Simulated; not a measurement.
# GaP: the band gap up the ladder of functionals

One table from this session's results is given with a row withheld; the runs are named, their logs left out.

The runs shown are made with an electronic-structure code. PAW datasets, plane waves. Computed at 0 K without zero-point motion; spin polarisation is off.

## The system as given

The cell was relaxed beforehand with r2SCAN.

Space group P6_3mc (No. 186), hexagonal; a = 3.842 Å, c = 6.337 Å in the conventional setting, 20.25 Å³ an atom. Ga has 4 P at 2.36–2.37 Å; P has 4 Ga at 2.36–2.37 Å.

Structure file:

```xyz
4
Lattice="3.8421 0.0000 0.0000 -1.9211 3.3274 0.0000 0.0000 0.0000 6.3370" Properties=species:S:1:pos:R:3 pbc="T T T"
Ga    1.9211    1.1091    3.1691
Ga    0.0000    2.2182    0.0006
P     1.9211    1.1091    5.5379
P     0.0000    2.2182    2.3695
```

The first run:

input.yaml reads:

```yaml
crystal:
  lattice:
    - [3.8421192073, 0.0, 0.0]
    - [-1.9210596037, 3.3273728379, 0.0]
    - [0.0, 0.0, 6.3369618375]
  atoms:
    - { symbol: Ga, position: [0.6666666667, 0.3333333333, 0.5000901744] }
    - { symbol: Ga, position: [0.3333333333, 0.6666666667, 9.01744e-05] }
    - { symbol: P, position: [0.6666666667, 0.3333333333, 0.8739098256] }
    - { symbol: P, position: [0.3333333333, 0.6666666667, 0.3739098256] }
kpoints:
  mp_grid: { grid: [12, 12, 4] }
  band_path:
    path:
      - [[0.0, 0.0, 0.0], [0.5, 3.558460726652e-17, -3.368543278191e-19], [0.3333333333333, 0.3333333333333, -6.737086556382e-19], [0.0, 0.0, 0.0], [3.531856994448e-51, -1.097346016922e-35, 0.5], [0.5, 3.549168178445e-17, 0.5], [0.3333333333333, 0.3333333333333, 0.5], [3.531856994448e-51, -1.097346016922e-35, 0.5]]
      - [[0.5, 3.549168178445e-17, 0.5], [0.5, 3.558460726652e-17, -3.368543278191e-19]]
      - [[0.3333333333333, 0.3333333333333, 0.5], [0.3333333333333, 0.3333333333333, -6.737086556382e-19]]
    npoints: 10
hamiltonian:
  xc: pbe
scf:
  occupations: { method: fermi_dirac, width: 0.02 }
  n_extra_bands: 5
output:
  forces: true
  stress: true
  eigenvalues: true
  write_density: true
  write_potential: true
  elf: true
  volumetric_format: npy
```

On the command line:

```bash
$ dft run input.yaml --threads 4 --pin off --max-ram 9216MiB --backend cpu --events-out ev --progress --plain --runs-dir out
```

Steps of the session up to this table: PBE band path; r2SCAN; HSE06 at the same geometry; Single point with PBE+SOC; PBE0; LDA; Quasiparticle levels, G0W0@PBE; G0W0 on PBE; DDH-PBE0 at the same geometry; Single point with HSE06+SOC; Single point with r2SCANh; Single point with r2SCAN0.

One table of the session follows, with a row left open; its other results are not shown here.

| level | gap (eV) |
| --- | --- |
| PBE | 1.37 |
| r2SCAN | 1.74 |
| HSE06 | 2.18 |
| PBE+SOC | 1.34 |
| PBE0 | 2.83 |
| LDA | 1.20 |
| G0W0@PBE (241 empty bands) | 2.09 |
| G0W0@PBE (600 empty bands) | 2.05 |
| DDH-PBE0 | 1.93 |
| HSE06+SOC | 2.14 |
| r2SCANh | ? |
| r2SCAN0 | 3.02 |

Q: Estimate the row for r2SCANh from the others.

Worked estimate for «gap (eV)». Against the share of exact exchange, r2SCAN (0, 1.74), r2SCAN0 (0.25, 3.02) give a slope of 5.12 per unit share; at 0.1 the line stands at 2.25.

As computed: gap (eV): 2.25. In «gap (eV)» the line misses by 0.00.

Meshes: PBE 12×12×4, r2SCAN 12×12×4, HSE06 6×6×4, PBE+SOC 12×12×4, PBE0 6×6×4, LDA 12×12×4, DDH-PBE0 6×6×4, HSE06+SOC 6×6×2, r2SCANh 6×6×4, r2SCAN0 6×6×4

Against G0W0@PBE, PBE is short by 0.68 eV, at 67 % of it, and r2SCAN 85 %. PBE0 lies 0.66 eV above HSE06, which differs from it by screening the long-range exchange. The levels disagree on whether the gap is direct. G0W0 here is at a finite number of bands, screening cutoff and k mesh, not at the basis limit.

Caveats from the session: Warnings in the runs' records: stress exchange threshold loose, stress scf threshold loose.

Time and hardware: 12 timed runs behind this (inputs of 4 atoms) took 1.7 s to 5.3 min of wall time each (median 43 s), on 4 threads of AMD EPYC 9R45 (Zen 5). Among them: LDA single point, 1.7 s; PBE band structure, 2.2 s; r2SCAN single point, 3 s; PBE0 single point, 43 s; r2SCANh single point, 47 s; r2SCAN0 single point, 50 s. The times give a sense of scale, and aren't a controlled comparison. The hosts were shared, and the program was a development build.
